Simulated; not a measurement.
# Si3P: the cost of one run

Computed with an electronic-structure code (DFT PBEsol, scalar-relativistic, plane waves, PAW, unless a step's input says otherwise).

## 1. The structure to begin with

Symmetry: Pm-3m, No. 221, cubic system. The conventional cell has a = 4.641 Å, b = 4.641 Å, c = 4.641 Å, α = 90.00°, β = 90.00°, γ = 90.00°. Around Sn (site symmetry 4/mmm) lie 8 Sn at 3.28 Å and 4 P at 3.28 Å. P (site symmetry m-3m) is surrounded by 12 Sn at 3.28 Å.

As a file:

```cif
data_structure
_symmetry_space_group_name_H-M 'P 1'
_symmetry_Int_Tables_number 1
_cell_length_a 4.6409
_cell_length_b 4.6409
_cell_length_c 4.6409
_cell_angle_alpha 90.000
_cell_angle_beta 90.000
_cell_angle_gamma 90.000
_cell_volume 99.96
loop_
_atom_site_label
_atom_site_type_symbol
_atom_site_fract_x
_atom_site_fract_y
_atom_site_fract_z
_atom_site_occupancy
Sn1 Sn 0.50000 0.00000 0.50000 1
Sn2 Sn 0.00000 0.50000 0.50000 1
Sn3 Sn 0.50000 0.50000 0.00000 1
P1 P 0.00000 0.00000 0.00000 1
```

The structure comes from the Materials Project (structure only).

## 2. Substitution of an element, cell strained: Sn → Si, first probe

Against the listed cell: Si takes all sites of Sn, and lengths are scaled by 0.904 as a first guess of the size; strain xx, yy, zz, yz, xz, xy = -3.9, -3.9, -3.9, +0.0, +0.0, +0.0 %.

Input file input.yaml:

```yaml
crystal:
  lattice:
    - [4.0289837528, 0.0, 0.0]
    - [0.0, 4.0289837528, 0.0]
    - [0.0, 0.0, 4.0289837528]
  atoms:
    - { symbol: Si, position: [0.5, 0.0, 0.5] }
    - { symbol: Si, position: [0.0, 0.5, 0.5] }
    - { symbol: Si, position: [0.5, 0.5, 0.0] }
    - { symbol: P, position: [0.0, 0.0, 0.0] }
basis:
  ecutwfc: 420
kpoints:
  mp_grid: { grid: [4, 4, 4] }
hamiltonian:
  xc: pbesol
scf:
  occupations: { method: gaussian, width: 0.1 }
output:
  forces: true
  stress: true
  eigenvalues: true
```

Command:

```bash
$ dft run input.yaml --threads 1 --pin off --max-ram 1331MiB --backend cpu --events-out ev --progress --plain --runs-dir out
```

What time and memory should one allow on 1 thread of an x86-64 CPU, shared host?

About 2 s, with a peak of 0.3 GiB.
